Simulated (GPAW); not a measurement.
# WAu (F-43m) in GPAW: convergence with plane-wave cutoff (eV)

Aim: find how far plane-wave cutoff (eV) must go before the results for WAu settle, at RPBE. This setting moves, with any that are tied to it; all else stays.

Program: GPAW 26.7.0. These are calculated values, not measurements. Logs are shortened: lines on timing, memory, paths and dates and some standing lists are left out, and cuts for length are marked. The log counts tension as positive stress, the text compression.

### Step 1. Starting point

It takes space group F-43m (No. 216, cubic). Conventional cell: a = 5.496 Å, b = 5.496 Å, c = 5.496 Å, α = 90.00°, β = 90.00°, γ = 90.00°. W (site symmetry -43m) has 4 Au at 2.38 Å as nearest neighbours. Au (site symmetry -43m) is surrounded by 4 W at 2.38 Å.

The cell was built by a generator and needn't be a form met in nature.

### Step 2. With plane-wave cutoff (eV) 200

Contents of run.py:

```python
from ase.dft.bandgap import bandgap
from ase.io import read, write
from ase.units import GPa
from gpaw import GPAW, PW

atoms = read('WAu.xyz')

calc = GPAW(mode=PW(200),
            xc='RPBE',
            kpts={'size': (8, 8, 8), 'gamma': True},
            occupations={'name': 'fermi-dirac', 'width': 0.05},
            nbands=25,
            convergence={'density': 1e-05, 'energy': 1e-05},
            maxiter=100,
            txt='gpaw.txt')
atoms.calc = calc
energy = atoms.get_potential_energy()
forces = atoms.get_forces()
stress = atoms.get_stress()
calc.write('gs.gpw')
write('result.traj', atoms)
print(f'Energy: {energy:.6f} eV')
print('Forces (eV/A):')
print(forces.round(4))
print('Stress (GPa):', (stress / GPa).round(3))
print('Fermi level:', round(calc.get_fermi_level(), 4), 'eV')
print(f'Gap: {bandgap(calc)[0]:.4f} eV, direct: {bandgap(calc, direct=True)[0]:.4f} eV')
```

Contents of WAu.xyz:

```xyz
2
Lattice="0.0000000000 2.7479792600 2.7479792600 2.7479792600 0.0000000000 2.7479792600 2.7479792600 2.7479792600 0.0000000000" Properties=species:S:1:pos:R:3 pbc="T T T"
W      0.0000000000      0.0000000000      0.0000000000
Au     4.1219688900      4.1219688900      4.1219688900
```

Potentials or basis: the program's PAW data sets (release 1.2.1) made for this functional, pw.

On the command line:

```console
$ OMP_NUM_THREADS=1 python run.py
```

gpaw.txt:

```text
__  _  _
 | _ |_)|_||  |
 |__||  | ||/\| - 26.7.0

Input parameters:
  mode=PW(ecut=200.0),
  convergence={'density': 1e-05, 'energy': 1e-05},
  kpts=MonkhorstPack(size=(8, 8, 8), gamma=True),
  maxiter=100,
  nbands=25,
  occupations=Occupations(name='fermi-dirac', width=0.05),
  xc=XC(name='RPBE')

Diagonalizing LCAO Hamiltonian
Converting LCAO to pw mode

                    Au

       W

Atoms  # Å, Bohr magnetons
|   | symbol |        x |        y |        z |    initial magnetic moments |
|---|--------|----------|----------|----------|-----------------------------|
| 0 |      W | 0.000000 | 0.000000 | 0.000000 | ( 0.0000,  0.0000,  0.0000) |
| 1 |     Au | 4.121969 | 4.121969 | 4.121969 | ( 0.0000,  0.0000,  0.0000) |

Unit cell  # Å
| periodic |        x |        y |        z |  lengths |    angles |
|----------|----------|----------|----------|----------|-----------|
|      yes | 0.000000 | 2.747979 | 2.747979 | 3.886230 | 60.000000 |
|      yes | 2.747979 | 0.000000 | 2.747979 | 3.886230 | 60.000000 |
|      yes | 2.747979 | 2.747979 | 0.000000 | 3.886230 | 60.000000 |

Number of symmetries: 24
Symmetry operations  # r_c * U_cc + t_c -> r_c
|    | kind |            matrix            |
|----|------|------------------------------|
|  0 |  E   |  1, 0, 0,  0, 1, 0,  0, 0, 1 |
|  1 |  σ   |  1, 0, 0,  0, 0, 1,  0, 1, 0 |
|  2 |  σ   |  1, 0,-1,  0, 1,-1,  0, 0,-1 |
|  3 |  C3  |  1, 0,-1,  0, 0,-1,  0, 1,-1 |
|  4 |  C3  |  1,-1, 0,  0,-1, 1,  0,-1, 0 |
|  5 |  σ   |  1,-1, 0,  0,-1, 0,  0,-1, 1 |
|  6 |  σ   |  0, 1, 0,  1, 0, 0,  0, 0, 1 |
|  7 |  C3  |  0, 1, 0,  0, 0, 1,  1, 0, 0 |
|  8 |  C2  |  0, 1,-1,  1, 0,-1,  0, 0,-1 |
|  9 |  S4  |  0, 1,-1,  0, 0,-1,  1, 0,-1 |
| 10 |  C3  |  0, 0, 1,  1, 0, 0,  0, 1, 0 |
| 11 |  σ   |  0, 0, 1,  0, 1, 0,  1, 0, 0 |
| 12 |  S4  |  0, 0,-1,  1, 0,-1,  0, 1,-1 |
| 13 |  C3  |  0, 0,-1,  0, 1,-1,  1, 0,-1 |
| 14 |  S4  |  0,-1, 1,  1,-1, 0,  0,-1, 0 |
| 15 |  C2  |  0,-1, 1,  0,-1, 0,  1,-1, 0 |
| 16 |  C3  |  0,-1, 0,  1,-1, 0,  0,-1, 1 |
| 17 |  S4  |  0,-1, 0,  0,-1, 1,  1,-1, 0 |
| 18 |  S4  | -1, 1, 0, -1, 0, 1, -1, 0, 0 |
| 19 |  C3  | -1, 1, 0, -1, 0, 0, -1, 0, 1 |
| 20 |  C3  | -1, 0, 1, -1, 1, 0, -1, 0, 0 |
| 21 |  S4  | -1, 0, 1, -1, 0, 0, -1, 1, 0 |
[... 122 lines left out ...]

poisson solver:
  ecut: 1600.0  # eV

xc functional:
  name: RPBE with 2 nearest neighbor stencil

convergence criteria:
- Maximum integral of absolute [dens]ity change: 1e-05 electrons / valence electron
- Maximum [total energy] change in last 3 cyles: 1e-05 eV / valence electron
- Maximum integral of absolute [eigenst]ate change: 4e-08 eV^2 / valence electron
maximum number of iterations: 100

SCF iterations
|iter     | |      energy | eigst |  dens |
|---------|-|-------------|-------|-------|
|iter:   1| |  -10.061071 | -0.43 |       |
|iter:   2| |   -9.372910 | -2.56 | -0.95 |
|iter:   3| |   -8.278507 | -2.13 | -1.05 |
|iter:   4| |   -8.205763 | -3.25 | -1.46 |
|iter:   5| |   -8.191768 | -3.63 | -1.83 |
|iter:   6| |   -8.191283 | -4.17 | -2.38 |
|iter:   7| |   -8.191347 | -5.53 | -3.18 |
|iter:   8| |   -8.191363c| -6.06 | -3.60 |
|iter:   9| |   -8.191363c| -8.34c| -4.46 |
|iter:  10| |   -8.191363c| -7.86c| -4.76 |
|iter:  11| |   -8.191363c| -8.90c| -5.62c|

Converged in 11 steps
Energy contributions relative to reference atoms: (reference = -955397.865929)

Energy contributions:
  Kinetic:          28.828050
  Coulomb:         -28.990745
  Zero:              1.474862
  External:          0.000000
  Xc:               -9.495540
  Entropy:          -0.015978
  Spinorbit:         0.000000
  ----------------------------
  Free energy:      -8.199352
  Extrapolated:     -8.191363

dipole moment: (-15.602261, -15.602261, -15.602261)  # |e|*Ang

Fermi level: 9.168
Eigenvalues  # (at kpt = [0.000, 0.000, 0.000])
| band index |      eig [eV] | occ [0-2] |
|------------|---------------|-----------|
|          0 |       -64.704 |     2.000 |
|        ... |               |           |
|          5 |         2.456 |     2.000 |
|          6 |         2.456 |     2.000 |
|          7 |         2.842 |     2.000 |
|          8 |         2.842 |     2.000 |
|          9 |         2.842 |     2.000 |
|         10 |         8.303 |     2.000 |
[... 8 lines left out ...]
|         19 |        21.321 |     0.000 |
|         20 |        23.461 |     0.000 |
|        ... |               |           |
|         24 |        24.564 |     0.000 |

No gap
No difference between direct/indirect transitions

Forces  # eV/Ang
|       x |        y |        z |
|---------|----------|----------|
| 0.00000 | -0.00000 | -0.00000 |  # W    0
| 0.00000 |  0.00000 |  0.00000 |  # Au   1

Stress tensor  # eV/Ang^3
|         x |         y |         z |
|-----------|-----------|-----------|
| -0.213244 | -0.000000 |  0.000000 |
| -0.000000 | -0.213244 |  0.000000 |
|  0.000000 |  0.000000 | -0.213244 |

# Writing to gs.gpw (mode='')
```

It took 6.1 s on 1 thread of Arm Neoverse V2, shared host; peak memory 0.14 GiB.

What came out:

```
Free energy            : -8.1994 eV
Pressure               : 34.2 GPa
Band gap on the k mesh : none (metal or under the smearing width)
```

### Step 3. With plane-wave cutoff (eV) 250

Edit run.py of step 2 so:

```diff
@@ -7,3 +7,3 @@
 
-calc = GPAW(mode=PW(200),
+calc = GPAW(mode=PW(250),
             xc='RPBE',
```

WAu.xyz is that of step 2.

Potentials or basis: the program's PAW data sets (release 1.2.1) made for this functional, pw.

On the command line:

```console
$ OMP_NUM_THREADS=1 python run.py
```

It took 6.9 s on 1 thread of Arm Neoverse V2, shared host; peak memory 0.14 GiB.

What came out:

```yaml
Free_energy: -8.5145 eV
Pressure: 33.6 GPa
Band_gap_on_the_k_mesh: none (metal or under the smearing width)
```

### Step 4. With plane-wave cutoff (eV) 300

Edit run.py of step 3 so:

```diff
@@ -7,3 +7,3 @@
 
-calc = GPAW(mode=PW(250),
+calc = GPAW(mode=PW(300),
             xc='RPBE',
```

WAu.xyz is that of step 3.

On the command line:

```console
$ OMP_NUM_THREADS=1 python run.py
```

Wall time 7.4 s (1 thread of Arm Neoverse V2, shared host); peak memory 0.14 GiB.

Results:

```yaml
Free_energy: -8.7513 eV
Pressure: 35.3 GPa
Band_gap_on_the_k_mesh: none (metal or under the smearing width)
```

### Step 5. With plane-wave cutoff (eV) 350

Edit run.py of step 4 so:

```diff
@@ -7,3 +7,3 @@
 
-calc = GPAW(mode=PW(300),
+calc = GPAW(mode=PW(350),
             xc='RPBE',
```

WAu.xyz is that of step 4.

On the command line:

```console
$ OMP_NUM_THREADS=1 python run.py
```

Run time: 12 s. Hardware: 1 thread of Arm Neoverse V2, shared host; peak memory 0.15 GiB.

Results:

| Quantity | Value |
| --- | --- |
| Free energy | -8.8300 eV |
| Pressure | 36.9 GPa |
| Band gap on the k mesh | none (metal or under the smearing width) |

### Step 6. With plane-wave cutoff (eV) 400

Edit run.py of step 5 so:

```diff
@@ -7,3 +7,3 @@
 
-calc = GPAW(mode=PW(350),
+calc = GPAW(mode=PW(400),
             xc='RPBE',
```

WAu.xyz is that of step 5.

Potentials or basis: the program's PAW data sets (release 1.2.1) made for this functional, pw.

On the command line:

```console
$ OMP_NUM_THREADS=1 python run.py
```

Wall time 12 s (1 thread of Arm Neoverse V2, shared host); peak memory 0.15 GiB.

What came out:

- Free energy: -8.8565 eV
- Pressure: 37.1 GPa
- Band gap on the k mesh: none (metal or under the smearing width)

### Step 7. With plane-wave cutoff (eV) 500

Edit run.py of step 6 so:

```diff
@@ -7,3 +7,3 @@
 
-calc = GPAW(mode=PW(400),
+calc = GPAW(mode=PW(500),
             xc='RPBE',
```

WAu.xyz is that of step 6.

On the command line:

```console
$ OMP_NUM_THREADS=1 python run.py
```

Wall time 17 s (1 thread of Arm Neoverse V2, shared host); peak memory 0.16 GiB.

It converged, with:

```
Free energy            : -8.8927 eV
Pressure               : 37.3 GPa
Band gap on the k mesh : none (metal or under the smearing width)
```

### Step 8. With plane-wave cutoff (eV) 600

Edit run.py of step 7 so:

```diff
@@ -7,3 +7,3 @@
 
-calc = GPAW(mode=PW(500),
+calc = GPAW(mode=PW(600),
             xc='RPBE',
```

WAu.xyz is that of step 7.

On the command line:

```console
$ OMP_NUM_THREADS=1 python run.py
```

It took 21 s on 1 thread of Arm Neoverse V2, shared host; peak memory 0.19 GiB.

It converged, with:

* Free energy: -8.8986 eV
* Pressure: 37.5 GPa
* Band gap on the k mesh: none (metal or under the smearing width)

### Step 9. With plane-wave cutoff (eV) 800

Edit run.py of step 8 so:

```diff
@@ -7,3 +7,3 @@
 
-calc = GPAW(mode=PW(600),
+calc = GPAW(mode=PW(800),
             xc='RPBE',
```

WAu.xyz is that of step 8.

Potentials or basis: the program's PAW data sets (release 1.2.1) made for this functional, pw.

On the command line:

```console
$ OMP_NUM_THREADS=1 python run.py
```

Wall time 31 s (1 thread of Arm Neoverse V2, shared host); peak memory 0.21 GiB.

It converged, with:

```
Free energy            : -8.9143 eV
Pressure               : 37.4 GPa
Band gap on the k mesh : none (metal or under the smearing width)
```

### Step 10. With plane-wave cutoff (eV) 1000

Edit run.py of step 9 so:

```diff
@@ -7,3 +7,3 @@
 
-calc = GPAW(mode=PW(800),
+calc = GPAW(mode=PW(1000),
             xc='RPBE',
```

WAu.xyz is that of step 9.

On the command line:

```console
$ OMP_NUM_THREADS=1 python run.py
```

It took 42 s on 1 thread of Arm Neoverse V2, shared host; peak memory 0.24 GiB.

Results (log left out):

```
Free energy            : -8.9190 eV
Pressure               : 37.5 GPa
Band gap on the k mesh : none (metal or under the smearing width)
```

### Step 11. Summary

```
plane-wave cutoff (eV)  energy less the tightest run, at zero smearing (meV/atom)  pressure (GPa)  SCF cycles  CPU time (s)  peak memory (GiB)
                   200                                                     359.85           34.17          11           6.1               0.14
                   250                                                     202.29           33.55          11           6.9               0.14
                   300                                                      83.86           35.29          11           7.4               0.14
                   350                                                      44.50           36.87          11            12               0.15
                   400                                                      31.26           37.07          11            12               0.15
                   500                                                      13.15           37.27          11            17               0.16
                   600                                                      10.21           37.48          11            21               0.19
                   800                                                       2.37           37.36          11            31               0.21
                  1000                                                       0.00           37.48          11            42               0.24
```

Not settled before the last step: the energy (to 1 meV/atom), the pressure (to 0.1 GPa). The tightest run that finished is the yardstick and may itself not be fully converged.

Caveats: with this Au data set, volumes or pressures lay over 1.5 % or 2 GPa off other programs in two to four cells of ten; the pressure on the cell as given is tens of GPa.
